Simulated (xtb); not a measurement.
# GFN0-xTB run of Si2PH5Cl2 (SMILES Cl[SiH2]P[SiH2]Cl)

What is the vertical singlet–triplet gap of Si2PH5Cl2 at GFN0-xTB? 

The results are computed with xtb 6.7.1.

10 further runs of the same task are left out: 10 set aside as unsound or not needed.

## (1) The molecule

Si2PH5Cl2: 10 atoms, total charge 0, spin state singlet. As SMILES, `Cl[SiH2]P[SiH2]Cl`. The coordinates come from a GFN2-xTB relaxation. This is one conformer, not always the lowest.

Bond lengths: Cl1–Si2 2.017 Å, Si2–P3 2.244 Å, P3–Si4 2.237 Å, Si4–Cl5 2.013 Å, Si2–H6 1.460 Å, Si2–H7 1.459 Å, P3–H8 1.382 Å, Si4–H9 1.462 Å, Si4–H10 1.461 Å. Some angles: Cl1–Si2–P3 113.1°, Si2–P3–Si4 102.9°, P3–Si4–Cl5 106.8°, Cl1–Si2–H6 108.0°, Cl1–Si2–H7 108.2°, P3–Si2–H6 106.9°, P3–Si2–H7 109.0°, Si2–P3–H8 96.3°, Si4–P3–H8 94.6°, P3–Si4–H9 115.7°.

## (2) Energy and forces at GFN0-xTB

coord

```
$coord angs
    -0.6463900    -0.1925100     2.5883400  Cl
     0.4219600     1.0166800     1.3774300  Si
     1.2691600    -0.0511000    -0.4056400  P
    -0.5600500    -0.7962800    -1.4551100  Si
    -1.4578500     0.8090100    -2.2719400  Cl
     1.5545800     1.5329700     2.1403300  H
    -0.4536200     2.0890300     0.9175400  H
     1.5213800    -1.2462800     0.2404500  H
    -1.5423700    -1.4747600    -0.6108100  H
    -0.1068100    -1.6867500    -2.5205800  H
$end
```

Started as:

```bash
$ xtb --gfn 0 --json --grad -- coord > run.log
```

The program printed:

```text
* xtb version 6.7.1
[...]
          :  # basis functions                  60          :
[...]
          :  # electrons                        32          :
[...]
 Zeroth order Hamiltonian       ...        0 min,  0.000 sec (  9.075%)
[...]
         ::                     SUMMARY                     ::
         :::::::::::::::::::::::::::::::::::::::::::::::::::::
         :: total energy             -17.510341677981 Eh    ::
         :: gradient norm              0.018219017753 Eh/a0 ::
         :: HOMO-LUMO gap              3.864076143960 eV    ::
         ::.................................................::
         :: H0 energy                -17.508090364679 Eh    ::
         :: repulsion energy           0.101965402373 Eh    ::
         :: electrostat energy        -0.100319956053 Eh    ::
         :: -> Gsolv                   0.000000000000 Eh    ::
         ::    -> Gsasa                0.000000000000 Eh    ::
         ::    -> Gshift               0.000000000000 Eh    ::
         :: dispersion energy         -0.003896759624 Eh    ::
         :: short-range corr.          0.000000000000 Eh    ::
         :: add. restraining           0.000000000000 Eh    ::
         :: total charge              -0.000000000000 e     ::
         :::::::::::::::::::::::::::::::::::::::::::::::::::::
[...]
        16        2.0000           -0.3935850             -10.7100 (HOMO)
        17                         -0.2515828              -6.8459 (LUMO)
[...]
     #   Z          covCN         q      C6AA      α(0)
     1  17 Cl       0.806    -0.317   107.146    15.822
     2  14 Si       3.573     0.458   139.955    21.959
     3  15 P        2.842     0.003   163.898    22.951
     4  14 Si       3.573     0.458   139.965    21.960
     5  17 Cl       0.811    -0.317   107.159    15.823
     6   1 H        0.919    -0.073     4.697     3.390
     7   1 H        0.920    -0.065     4.491     3.314
     8   1 H        0.977    -0.011     3.248     2.816
     9   1 H        0.919    -0.063     4.430     3.292
    10   1 H        0.919    -0.073     4.701     3.391
[...]
     #   Z sym  total        # sym  WBO       # sym  WBO       # sym  WBO
 ---------------------------------------------------------------------------
     1  17 Cl   1.183 --     2 Si   1.122
     2  14 Si   4.013 --     1 Cl   1.122     3 P    1.008     7 H    0.875
                             6 H    0.873
     3  15 P    3.135 --     4 Si   1.055     2 Si   1.008     8 H    0.930
     4  14 Si   4.064 --     5 Cl   1.127     3 P    1.055     9 H    0.875
                            10 H    0.874
     5  17 Cl   1.183 --     4 Si   1.127
     6   1 H    0.918 --     2 Si   0.873
     7   1 H    0.919 --     2 Si   0.875
     8   1 H    0.989 --     3 P    0.930
     9   1 H    0.919 --     4 Si   0.875
    10   1 H    0.918 --     4 Si   0.874
 ---------------------------------------------------------------------------
[...]
          | TOTAL ENERGY              -17.510341677981 Eh   |
          | GRADIENT NORM               0.018219017753 Eh/α |
          | HOMO-LUMO GAP               3.864076143960 eV   |
           -------------------------------------------------
[...]
```

Standard error:

```text
normal termination of xtb
```

Wall time 0.033 s (1 thread of Intel Xeon Platinum 8488C (Sapphire Rapids), shared host).

## (3) The triplet, same level

xtb.inp

```
$chrg 0
$spin 2
$end
```

struc.tmol

```
$coord
     -1.221500069697     -0.363791176252      4.891253717414  cl
      0.797388835547      1.921246756385      2.602965455843  si
      2.398364808330     -0.096565004968     -0.766548505193  p
     -1.058341116097     -1.504751118517     -2.749759381204  si
     -2.754937230786      1.528807332083     -4.293344371582  cl
      2.937730438821      2.896893457268      4.044637516320  h
     -0.857217564653      3.947694566127      1.733899308389  h
      2.874991531483     -2.355127874599      0.454384646666  h
     -2.914656882839     -2.786892499553     -1.154263614183  h
     -0.201841647371     -3.187495540713     -4.763205875209  h
$end
```

Started as:

```bash
$ xtb --input xtb.inp --json --grad --gfn0 -P 1 -- struc.tmol > out.txt 2> xtb.err
```

The program printed:

```text
* xtb version 6.7.1
[...]
[WARNING] Please study the warnings concerning your input carefully
-1- prog_main_parseArguments: The use of '--gfn0' is discouraged, please use '--gfn 0' next time
########################################################################
[...]
          :  # basis functions                  60          :
[...]
          :  # electrons                        32          :
[...]
 Zeroth order Hamiltonian       ...        0 min,  0.000 sec (  8.942%)
[...]
         ::                     SUMMARY                     ::
         :::::::::::::::::::::::::::::::::::::::::::::::::::::
         :: total energy             -17.368368159398 Eh    ::
         :: gradient norm              0.062324128592 Eh/a0 ::
         :: HOMO-LUMO gap              0.217184677146 eV    ::
         ::.................................................::
         :: H0 energy                -17.366116846092 Eh    ::
         :: repulsion energy           0.101965402370 Eh    ::
         :: electrostat energy        -0.100319956052 Eh    ::
         :: -> Gsolv                   0.000000000000 Eh    ::
         ::    -> Gsasa                0.000000000000 Eh    ::
         ::    -> Gshift               0.000000000000 Eh    ::
         :: dispersion energy         -0.003896759624 Eh    ::
         :: short-range corr.          0.000000000000 Eh    ::
         :: add. restraining           0.000000000000 Eh    ::
         :: total charge              -0.000000000000 e     ::
         :::::::::::::::::::::::::::::::::::::::::::::::::::::
[...]
        17        0.9852           -0.2515828              -6.8459 (HOMO)
        18        0.0148           -0.2436014              -6.6287 (LUMO)
[...]
     #   Z          covCN         q      C6AA      α(0)
     1  17 cl       0.806    -0.317   107.146    15.822
     2  14 si       3.573     0.458   139.955    21.959
     3  15 p        2.842     0.003   163.898    22.951
     4  14 si       3.573     0.458   139.965    21.960
     5  17 cl       0.811    -0.317   107.159    15.823
     6   1 h        0.919    -0.073     4.697     3.390
     7   1 h        0.920    -0.065     4.491     3.314
     8   1 h        0.977    -0.011     3.248     2.816
     9   1 h        0.919    -0.063     4.430     3.292
    10   1 h        0.919    -0.073     4.701     3.391
[...]
     #   Z sym  total        # sym  WBO       # sym  WBO       # sym  WBO
 ---------------------------------------------------------------------------
     1  17 cl   1.231 --     2 si   1.143
     2  14 si   4.117 --     1 cl   1.143     3 p    0.994     6 h    0.872
                             7 h    0.859     4 si   0.187
     3  15 p    3.060 --     2 si   0.994     4 si   0.983     8 h    0.896
     4  14 si   4.087 --     5 cl   1.101     3 p    0.983    10 h    0.877
                             9 h    0.871     2 si   0.187
     5  17 cl   1.203 --     4 si   1.101
     6   1 h    0.920 --     2 si   0.872
     7   1 h    0.921 --     2 si   0.859
     8   1 h    0.984 --     3 p    0.896
     9   1 h    0.927 --     4 si   0.871
    10   1 h    0.923 --     4 si   0.877
 ---------------------------------------------------------------------------
[...]
          | TOTAL ENERGY              -17.368368159398 Eh   |
          | GRADIENT NORM               0.062324128592 Eh/α |
          | HOMO-LUMO GAP               0.217184677146 eV   |
           -------------------------------------------------
[...]
```

Standard error:

```text
normal termination of xtb
```

Run time: 0.034 s. Hardware: 1 thread of Intel Xeon Platinum 8488C (Sapphire Rapids), shared host.

## (4) Outcome

Level: GFN0-xTB.

| quantity | value |
| --- | --- |
| singlet: total energy | -17.51034 Eh |
| singlet: dipole moment | 0.72 D |
| singlet: HOMO energy | -10.71 eV |
| singlet: LUMO energy | -6.85 eV |
| singlet: HOMO–LUMO gap | 3.86 eV |
| singlet: dispersion energy | -10.23 kJ/mol |
| singlet: largest force on an atom | 0.363 eV/Å |
| singlet: mean polarisability (D4 model) | 114.7 bohr³ |
| triplet: total energy | -17.36837 Eh |
| triplet: dipole moment | 2.92 D |
| triplet: HOMO energy (partly filled) | -6.85 eV |
| triplet: LUMO energy | -6.63 eV |
| triplet: dispersion energy | -10.23 kJ/mol |
| triplet: largest force on an atom | 2.136 eV/Å |
| triplet: mean polarisability (D4 model) | 114.7 bohr³ |
| vertical energy of the triplet above the singlet | 3.863 eV |

**Reading.** The method runs without spin polarisation, so open shells lack the exchange term that lowers high spin: such gaps come out too high and can have the wrong sign. The largest force (singlet) is 0.36 eV/Å: the shape isn't a stationary point for this species at this level. At this shape the triplet lies 3.86 eV (89 kcal/mol) above the singlet.
